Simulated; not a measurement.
**CH5GaO2 (SMILES [CH3][Ga]([OH])[OH]): PBE-QIDH/cc-pVDZ**

Aim: the energy change on altering one bond length of CH5GaO2 at PBE-QIDH/cc-pVDZ, from 2 runs. 

The calculation is run with an electronic-structure code.

80 further runs of the same task are left out: 3 that didn't finish, 77 set aside as unsound or not needed. Runs told in other sessions of the task aren't counted.

### Step 1. The system as given

CH5GaO2 has 9 atoms, charge 0, and is taken as a singlet. SMILES: `[CH3][Ga]([OH])[OH]`. Geometry: relaxed at PBE0-D4/def2-TZVP. This is one conformer, not always the lowest.

Bond lengths: C1–Ga2 1.941 Å, Ga2–O3 1.791 Å, Ga2–O4 1.791 Å, C1–H5 1.090 Å, C1–H6 1.091 Å, C1–H7 1.091 Å, O3–H8 0.959 Å, O4–H9 0.959 Å. Some angles: C1–Ga2–O3 121.3°, C1–Ga2–O4 121.2°, O3–Ga2–O4 117.5°, Ga2–C1–H5 110.5°, Ga2–C1–H6 109.9°, Ga2–C1–H7 110.2°, Ga2–O3–H8 115.4°, Ga2–O4–H9 115.3°, H5–C1–H6 108.9°, H5–C1–H7 109.4°.

### Step 2. The energy at PBE-QIDH/cc-pVDZ

molecule.yaml

```yaml
crystal:
  periodic: [false, false, false]
  atoms:
    - {symbol: C, position_ang: [0.139500, 0.740600, -1.385600]}
    - {symbol: Ga, position_ang: [-0.022300, -0.180400, 0.314900]}
    - {symbol: O, position_ang: [0.237900, -1.947500, 0.443200]}
    - {symbol: O, position_ang: [-0.435700, 0.706800, 1.814800]}
    - {symbol: H, position_ang: [0.259800, 0.024500, -2.197900]}
    - {symbol: H, position_ang: [1.005300, 1.404900, -1.368100]}
    - {symbol: H, position_ang: [-0.746600, 1.349900, -1.568800]}
    - {symbol: H, position_ang: [0.141200, -2.314500, 1.323600]}
    - {symbol: H, position_ang: [-0.490700, 0.169600, 2.607000]}
basis:
  gaussian: {orbitals: cc-pVDZ}
hamiltonian: {xc: {name: PBE-QIDH}}
correlation: {frozen_orbitals: {C: 1, Ga: 9, H: 0, O: 1}}
accuracy: high
output: {orbitals: {seedname: orbitals}}
```

Started as:

```bash
$ dft run molecule.yaml --threads 1 --pin off --max-ram 3480MiB --events-out events.jsonl --progress --plain --runs-dir runs
```

Standard output:

```text
Warning: RAYON_NUM_THREADS=1 ignored (pool sized by the plan → 1); use --threads N
Functional definition: PBE-QIDH
  name "PBE-QIDH"
  parameter a = 3^(-1/3)
  parameter c = 1/3
  exchange = (1 - a)*pbe_x + a*exact_x
  correlation = (1 - c)*pbe_c + c*(mp2_os + mp2_ss)
2140 factors; integrals over basis functions are off by at most 4.7e-9 eV
mean field evaluation 1: about -57553.9371 eV, gradient 5.8e1 eV
mean field evaluation 2: about -57553.9877 eV, gradient 5.8e1 eV
mean field evaluation 4: about -57560.2491 eV, gradient 3.7e0 eV
mean field evaluation 8: about -57560.2901 eV, gradient 3.8e-2 eV
mean field evaluation 16: about -57560.2901 eV, gradient 5.9e-6 eV
mean field -57560.29007989 eV, -2115.3016446699 hartree, gradient 7.7e-8 eV, S^2 0.000000; 0 other end points of the search recorded, 0 dependent functions left out
12 core orbitals not correlated: weight in the atoms' cores, before any rotation towards them, 1.000 or more for the frozen orbitals, at most 0.000 for the correlated occupied ones
reference -57560.29008111 eV, -2115.3016447150 hartree; 17, 17 occupied and 65, 65 virtual orbitals, 2140 factors
second order -18.93053245 eV of doubles, -0.00000000 eV of singles
Total energy: -57566.60025860 eV, -2115.5335394603 hartree
```

Run time: 14 s. Hardware: 1 thread of Arm Neoverse V2, shared host; peak memory 0.35 GiB.

### Step 3. The distorted shape at the same level

in.yaml

```yaml
crystal:
  periodic: [false, false, false]
  atoms:
    - {symbol: C, position_ang: [0.121452, 0.848032, -1.263735]}
    - {symbol: Ga, position_ang: [-0.040348, -0.072968, 0.436765]}
    - {symbol: O, position_ang: [0.219852, -1.840068, 0.565065]}
    - {symbol: O, position_ang: [-0.453748, 0.814232, 1.936665]}
    - {symbol: H, position_ang: [0.259800, 0.024500, -2.197900]}
    - {symbol: H, position_ang: [0.987252, 1.512332, -1.246235]}
    - {symbol: H, position_ang: [-0.764648, 1.457332, -1.446935]}
    - {symbol: H, position_ang: [0.123152, -2.207068, 1.445465]}
    - {symbol: H, position_ang: [-0.508748, 0.277032, 2.728865]}
basis:
  gaussian: {orbitals: cc-pVDZ}
hamiltonian: {xc: {name: PBE-QIDH}}
correlation: {frozen_orbitals: {C: 1, Ga: 9, H: 0, O: 1}}
accuracy: high
output: {orbitals: {seedname: orbitals}}
```

Started as:

```bash
$ dft run in.yaml --threads 1 --pin off --max-ram 3480MiB --events-out events.jsonl --progress --plain --runs-dir runs
```

Standard output:

```text
Warning: RAYON_NUM_THREADS=1 ignored (pool sized by the plan → 1); use --threads N
[... 6 set-up lines as earlier in the session ...]
2148 factors; integrals over basis functions are off by at most 4.6e-9 eV
mean field evaluation 1: about -57553.6692 eV, gradient 5.8e1 eV
mean field evaluation 2: about -57553.7182 eV, gradient 5.8e1 eV
mean field evaluation 4: about -57559.8942 eV, gradient 3.4e0 eV
mean field evaluation 8: about -57559.9320 eV, gradient 3.9e-2 eV
mean field evaluation 16: about -57559.9320 eV, gradient 6.1e-6 eV
mean field -57559.93202048 eV, -2115.2884862293 hartree, gradient 4.5e-8 eV, S^2 0.000000; 0 other end points of the search recorded, 0 dependent functions left out
12 core orbitals not correlated: weight in the atoms' cores, before any rotation towards them, 1.000 or more for the frozen orbitals, at most 0.000 for the correlated occupied ones
reference -57559.93202171 eV, -2115.2884862747 hartree; 17, 17 occupied and 65, 65 virtual orbitals, 2148 factors
second order -19.00932451 eV of doubles, -0.00000000 eV of singles
Total energy: -57566.26846322 eV, -2115.5213462050 hartree
```

Run time: 14 s. Hardware: 1 thread of Arm Neoverse V2, shared host; peak memory 0.35 GiB.

### Step 4. Outcome

At PBE-QIDH/cc-pVDZ, 12 core orbitals frozen:

| quantity | value |
| --- | --- |
| first shape: total energy | -2115.53354 Eh |
| first shape: HOMO energy (SCF part's orbitals) | -10.95 eV |
| first shape: LUMO energy (SCF part's orbitals) | 1.80 eV |
| first shape: HOMO–LUMO gap (SCF part's orbitals) | 12.75 eV |
| distorted shape: total energy | -2115.52135 Eh |
| distorted shape: HOMO energy (SCF part's orbitals) | -10.93 eV |
| distorted shape: LUMO energy (SCF part's orbitals) | 1.78 eV |
| distorted shape: HOMO–LUMO gap (SCF part's orbitals) | 12.72 eV |
| energy change with the C1–H5 bond stretched from 1.090 to 1.253 Å | 0.332 eV |

**Reading.** With the C1–H5 bond stretched from 1.090 to 1.253 Å the energy rises by 0.33 eV (32.0 kJ/mol). The first shape isn't relaxed at this level, so the change isn't measured from a minimum.
